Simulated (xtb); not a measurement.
# C4H6B− (SMILES [BH3-]C#CC=C): a chain of runs

Aim: a geometry optimisation (GFN2-xTB), then an optimisation with harmonic vibrations (GFN2-xTB) of C4H6B−. 

Program for the calculation: xtb 6.7.1 later snapshot.

## (1) Starting point

The species is C4H6B− (11 atoms), meant as a singlet with charge -1. SMILES: `[BH3-]C#CC=C`. Geometry: relaxed at GFN2-xTB. The run starts from this shape.

Bond lengths: B1–C2 1.566 Å, C2–C3 1.216 Å, C3–C4 1.404 Å, C4–C5 1.337 Å, B1–H6 1.225 Å, B1–H7 1.224 Å, B1–H8 1.225 Å, C4–H9 1.092 Å, C5–H10 1.082 Å, C5–H11 1.079 Å. Some angles: B1–C2–C3 179.6°, C2–C3–C4 178.1°, C3–C4–C5 125.5°, C2–B1–H6 109.6°, C2–B1–H7 109.3°, C2–B1–H8 108.5°, C3–C4–H9 115.9°, C5–C4–H9 118.6°, C4–C5–H10 122.1°, C4–C5–H11 121.5°.

## (2) A structure relaxation at GFN2-xTB (coordinate dihedral, coordinate atoms (11, 5, 4, 3), force constant 0.5 in the program's units, held value 180 degree) (run 1)

input.inp reads:

```
$constrain
   force constant=0.5
   dihedral: 11, 5, 4, 3, 180.0
$end
```

start.xyz reads:

```xyz
11
start
B     -2.078710    -1.142480     0.869740
C     -0.734560    -0.435380     0.487370
C      0.311110     0.107310     0.184650
C      1.533320     0.727150    -0.121650
C      1.898750     1.169490    -1.329750
H     -2.213140    -1.139940     2.087440
H     -3.011100    -0.551510     0.340150
H     -2.040300    -2.295910     0.459700
H      2.229080     0.847790     0.711900
H      2.856870     1.640110    -1.504390
H      1.248670     1.073360    -2.185160
```

Command:

```sh
$ xtb start.xyz --opt vtight --chrg -1 --input input.inp > xtb.out 2> xtb.err
```

Log:

```text
* xtb version 6.7.1
   ID    Z sym.   atoms
    1    5 B      1
    2    6 C      2-5
    3    1 H      6-11
constraining angle 11 5 4 3 to  180.0000000°, actual value:   -0.0475021°

           -------------------------------------------------
          |                Calculation Setup                |
           -------------------------------------------------

          program call               : xtb start.xyz --opt vtight --chrg -1 --input input.inp
          coordinate file            : start.xyz
          omp threads                :                     1

           -------------------------------------------------
          |                 G F N 2 - x T B                 |
           -------------------------------------------------

      * Hamiltonian:
        H0-scaling (s, p, d)           1.850000    2.230000    2.230000
        zeta-weighting                 0.500000
      * Dispersion:
        s8                             2.700000
        a1                             0.520000
        a2                             5.000000
        s9                             5.000000
      * Repulsion:
        kExp                           1.500000    1.000000
        rExp                           1.000000
      * Coulomb:
        alpha                          2.000000
        third order                    shell-resolved
        anisotropic                    true
        a3                             3.000000
        a5                             4.000000
        cn-shift                       1.200000
        cn-exp                         4.000000
        max-rad                        5.000000

          ...................................................
          :                      SETUP                      :
          :.................................................:
          :  # basis functions                  26          :
          :  # atomic orbitals                  26          :
          :  # shells                           16          :
          :  # electrons                        26          :
          :  max. iterations                   250          :
          :  Hamiltonian                  GFN2-xTB          :
          :  restarted?                      false          :
          :  GBSA solvation                  false          :
          :  PC potential                    false          :
          :  electronic temp.          300.0000000     K    :
          :  accuracy                    1.0000000          :
          :  -> integral cutoff          0.2500000E+02      :
          :  -> integral neglect         0.1000000E-07      :
          :  -> SCF convergence          0.1000000E-05 Eh   :
          :  -> wf. convergence          0.1000000E-03 e    :
          :  Broyden damping             0.4000000          :
          :  net charge                         -1          :
          :  unpaired electrons                  0          :
          ...................................................

 iter      E             dE          RMSdq      gap      omega  full diag
   1    -13.0469829 -0.130470E+02  0.857E+00    3.92       0.0  T
   2    -13.2039752 -0.156992E+00  0.517E+00    3.30       1.0  T
   3    -13.2104463 -0.647113E-02  0.217E+00    3.04       1.0  T
[... 9 lines of this table left out ...]
  13    -13.2253085 -0.426785E-08  0.121E-04    2.88     249.4  T

   *** convergence criteria satisfied after 13 iterations ***

         #    Occupation            Energy/Eh            Energy/eV
      -------------------------------------------------------------
         1        2.0000           -0.4549050             -12.3786
       ...           ...                  ...                  ...
         7        2.0000           -0.2728293              -7.4241
         8        2.0000           -0.2684252              -7.3042
         9        2.0000           -0.2086073              -5.6765
[... 8 lines of this table left out ...]
        18                          0.3014825               8.2038
       ...                                ...                  ...
        26                          1.5392658              41.8856
      -------------------------------------------------------------
                  HL-Gap            0.1059929 Eh            2.8842 eV
             Fermi-level           -0.1146623 Eh           -3.1201 eV

 SCC (total)                   0 d,  0 h,  0 min,  0.004 sec
 SCC setup                      ...        0 min,  0.000 sec (  2.178%)
 Dispersion                     ...        0 min,  0.000 sec (  1.224%)
 classical contributions        ...        0 min,  0.000 sec (  0.231%)
 integral evaluation            ...        0 min,  0.000 sec (  9.872%)
 iterations                     ...        0 min,  0.002 sec ( 62.972%)
 molecular gradient             ...        0 min,  0.001 sec ( 21.810%)
 printout                       ...        0 min,  0.000 sec (  1.399%)

[... 3 lines left out ...]
         :: total energy             -11.958720920430 Eh    ::
[... 60 lines left out ...]
 * total energy  :   -11.9587209 Eh     change       -0.6599166E-10 Eh
[... 52 lines left out ...]
 * total energy  :   -12.2619764 Eh     change       -0.2344659E-01 Eh
[... 50 lines left out ...]
 * total energy  :   -12.6496587 Eh     change       -0.4262486E-01 Eh
[... 50 lines left out ...]
 * total energy  :   -12.7416197 Eh     change       -0.9770184E-02 Eh
[... 50 lines left out ...]
 * total energy  :   -12.7824824 Eh     change       -0.9012341E-02 Eh
[... 50 lines left out ...]
 * total energy  :   -12.8035300 Eh     change       -0.6807757E-02 Eh
[... 50 lines left out ...]
 * total energy  :   -12.8114975 Eh     change        0.6472454E-03 Eh
[... 61 lines left out ...]
 * total energy  :   -12.8216428 Eh     change        0.4066057E-02 Eh
[... 50 lines left out ...]
 * total energy  :   -12.8530236 Eh     change       -0.6179208E-02 Eh
[... 50 lines left out ...]
 * total energy  :   -12.0038700 Eh     change       -0.7924809E-01 Eh
[... 50 lines left out ...]
 * total energy  :   -12.6279758 Eh     change       -0.1629031E+00 Eh
[... 50 lines left out ...]
 * total energy  :   -12.8039428 Eh     change       -0.7364589E-01 Eh
[... 50 lines left out ...]
 * total energy  :   -12.8385794 Eh     change       -0.5055547E-02 Eh
[... 50 lines left out ...]
 * total energy  :   -12.8537491 Eh     change       -0.5122351E-02 Eh
[... 61 lines left out ...]
 * total energy  :   -12.8621139 Eh     change       -0.1671937E+00 Eh
[... 50 lines left out ...]
 * total energy  :   -12.2328568 Eh     change       -0.1808810E+00 Eh
[... 50 lines left out ...]
 * total energy  :   -12.7530165 Eh     change       -0.8057207E-01 Eh
[... 53 lines left out ...]
 * total energy  :   -12.9013522 Eh     change        0.1024826E-02 Eh
[... 50 lines left out ...]
 * total energy  :   -12.9059770 Eh     change       -0.2157165E-02 Eh
[... 52 lines left out ...]
 * total energy  :   -11.9852966 Eh     change       -0.3910824E-02 Eh
[... 50 lines left out ...]
 * total energy  :   -12.6512415 Eh     change       -0.2638391E+00 Eh
[... 50 lines left out ...]
 * total energy  :   -12.8068933 Eh     change       -0.2816359E-01 Eh
[... 61 lines left out ...]
 * total energy  :   -12.8802951 Eh     change       -0.1928724E-01 Eh
[... 50 lines left out ...]
 * total energy  :   -12.8997630 Eh     change       -0.1179597E-02 Eh
[... 50 lines left out ...]
 * total energy  :   -12.9093315 Eh     change       -0.1249284E-02 Eh
[... 50 lines left out ...]
 * total energy  :   -12.9062719 Eh     change       -0.5982848E-02 Eh
[... 52 lines left out ...]
 * total energy  :   -12.9131013 Eh     change        0.3796463E-03 Eh
[... 52 lines left out ...]
 * total energy  :   -12.9116539 Eh     change        0.4811306E-02 Eh
[... 52 lines left out ...]
 * total energy  :   -12.9188677 Eh     change       -0.3563786E-03 Eh
[... 52 lines left out ...]
 * total energy  :   -12.8918597 Eh     change        0.2319732E-01 Eh
[... 52 lines left out ...]
 * total energy  :   -12.9198410 Eh     change       -0.1458193E-03 Eh
[... 52 lines left out ...]
 * total energy  :   -12.9199550 Eh     change       -0.4256221E-04 Eh
[... 52 lines left out ...]
 * total energy  :   -12.9199882 Eh     change       -0.3582972E-05 Eh
[... 50 lines left out ...]
 * total energy  :   -12.9199938 Eh     change       -0.1926039E-05 Eh
[... 51 lines left out ...]
 * total energy  :   -12.9200107 Eh     change       -0.8238472E-05 Eh
[... 4 lines left out ...]
   *** FAILED TO CONVERGE GEOMETRY OPTIMIZATION IN 258 ITERATIONS ***
[... 49 lines left out ...]
          |                Final Singlepoint                |
[... 33 lines left out ...]
   *** convergence criteria satisfied after 6 iterations ***
[... 16 lines left out ...]
 SCC (total)                   0 d,  0 h,  0 min,  0.002 sec
 SCC setup                      ...        0 min,  0.000 sec (  1.821%)
 Dispersion                     ...        0 min,  0.000 sec (  1.257%)
 classical contributions        ...        0 min,  0.000 sec (  0.316%)
 integral evaluation            ...        0 min,  0.000 sec ( 16.116%)
 iterations                     ...        0 min,  0.001 sec ( 42.144%)
 molecular gradient             ...        0 min,  0.001 sec ( 36.167%)
 printout                       ...        0 min,  0.000 sec (  1.674%)

         :::::::::::::::::::::::::::::::::::::::::::::::::::::
         ::                     SUMMARY                     ::
         :::::::::::::::::::::::::::::::::::::::::::::::::::::
         :: total energy             -12.920023048972 Eh    ::
         :: gradient norm              0.054571962152 Eh/a0 ::
         :: HOMO-LUMO gap              4.104089804988 eV    ::
         ::.................................................::
         :: SCC energy               -13.154280210297 Eh    ::
         :: -> isotropic ES            0.142881501228 Eh    ::
         :: -> anisotropic ES          0.021078469188 Eh    ::
         :: -> anisotropic XC          0.009726470373 Eh    ::
         :: -> dispersion             -0.008296983194 Eh    ::
         :: repulsion energy           0.234256857589 Eh    ::
         :: add. restraining           0.000000303737 Eh    ::
         :: total charge              -1.000000000000 e     ::
         :::::::::::::::::::::::::::::::::::::::::::::::::::::

           -------------------------------------------------
          |                Property Printout                |
           -------------------------------------------------

    * Orbital Energies and Occupations

         #    Occupation            Energy/Eh            Energy/eV
      -------------------------------------------------------------
         1        2.0000           -0.4503478             -12.2546
         2        2.0000           -0.4064728             -11.0607
         3        2.0000           -0.3651105              -9.9352
[... 20 lines of this table left out ...]
        24                          0.6368313              17.3291
       ...                                ...                  ...
        26                          1.1104501              30.2169
      -------------------------------------------------------------
                  HL-Gap            0.1508225 Eh            4.1041 eV
             Fermi-level           -0.0880004 Eh           -2.3946 eV

     #   Z          covCN         q      C6AA      α(0)
     1   5          3.642     0.173    19.395     7.174
     2   6          2.857    -0.072    29.781     8.945
     3   6          2.887    -0.064    29.600     8.920
[... 7 lines of this table left out ...]
    11   1          0.924    -0.059     4.329     3.254

 Mol. C6AA /au·bohr⁶  :       1911.112273
 Mol. C8AA /au·bohr⁸  :      42506.836336
 Mol. α(0) /au        :         70.334939

Wiberg/Mayer (AO) data.
largest (>0.10) Wiberg bond orders for each atom

 ---------------------------------------------------------------------------
     #   Z sym  total        # sym  WBO       # sym  WBO       # sym  WBO
 ---------------------------------------------------------------------------
     1   5      3.634 --     6      0.908     8      0.903     2      0.897
                             7      0.885
     2   6      3.734 --     3      1.717     4      0.960     1      0.897
     3   6      3.947 --     2      1.717     4      1.077     9      0.961
                             5      0.114
     4   6      3.879 --     5      1.788     3      1.077     2      0.960
     5   6      3.907 --     4      1.788    10      0.968    11      0.968
                             3      0.114
     6   1      0.932 --     1      0.908
     7   1      0.947 --     1      0.885
     8   1      0.943 --     1      0.903
     9   1      0.999 --     3      0.961
    10   1      1.000 --     5      0.968
    11   1      0.996 --     5      0.968
 ---------------------------------------------------------------------------

Topologies differ in total number of bonds
Writing topology from bond orders to xtbtopo.mol

molecular dipole:
                 x           y           z       tot (Debye)
 q only:        0.957       0.927      -0.248
   full:        1.095       1.131      -0.207       4.036
molecular quadrupole (traceless):
                xx          xy          yy          xz          yz          zz
 q only:       -2.552      -7.187       1.143       6.181       2.820       1.409
  q+dip:       -4.107      -6.625       1.378       6.081       5.273       2.730
   full:       -3.419      -7.501       1.263       6.558       4.179       2.156

           -------------------------------------------------
          |                Geometry Summary                 |
           -------------------------------------------------

      molecular mass/u    :       64.9016162
   center of mass at/Å    :        0.2131285       0.2730019       0.0551446
  moments of inertia/u·Å² :        0.5166586E+02   0.1174026E+03   0.1650742E+03
rotational constants/cm⁻¹ :        0.3262818E+00   0.1435882E+00   0.1021216E+00

 * 10 selected distances

     #   Z          #   Z                                           value/Å
     1   5          2   6                                         1.5797453 (max)
     2   6          3   6                                         1.3215124
     3   6          4   6                                         1.4245913
     4   6          5   6                                         1.3217382
     1   5          6   1                                         1.2243694
     1   5          7   1                                         1.2210402
     1   5          8   1                                         1.2181692
     3   6          9   1                                         1.0719304 (min)
     5   6         10   1                                         1.0786916
     5   6         11   1                                         1.0908292

 * 4 distinct bonds (by element types)

   Z      Z             #   av. dist./Å        max./Å        min./Å
   1 H    5 B           3     1.2211929     1.2243694     1.2181692
   1 H    6 C           3     1.0804837     1.0908292     1.0719304
   5 B    6 C           1     1.5797453     1.5797453     1.5797453
   6 C    6 C           3     1.3559473     1.4245913     1.3215124

optimized geometry written to: xtbopt.xyz

           -------------------------------------------------
          | TOTAL ENERGY              -12.920023048972 Eh   |
          | GRADIENT NORM               0.054571962152 Eh/α |
          | HOMO-LUMO GAP               4.104089804988 eV   |
           -------------------------------------------------

------------------------------------------------------------------------
------------------------------------------------------------------------
 total:
 * wall-time:     0 d,  0 h,  0 min,  0.740 sec
 *  cpu-time:     0 d,  0 h,  0 min,  0.740 sec
 * ratio c/w:     1.000 speedup
 SCF:
 * wall-time:     0 d,  0 h,  0 min,  0.004 sec
 *  cpu-time:     0 d,  0 h,  0 min,  0.004 sec
 * ratio c/w:     1.000 speedup
 ANC optimizer:
 * wall-time:     0 d,  0 h,  0 min,  0.730 sec
 *  cpu-time:     0 d,  0 h,  0 min,  0.730 sec
 * ratio c/w:     1.000 speedup
```

Standard error:

```text
normal termination of xtb
```

It took 0.76 s on 1 thread of Arm Neoverse V2, shared host.

The iterations ended before the threshold was met.

[end of part 1 of 2]
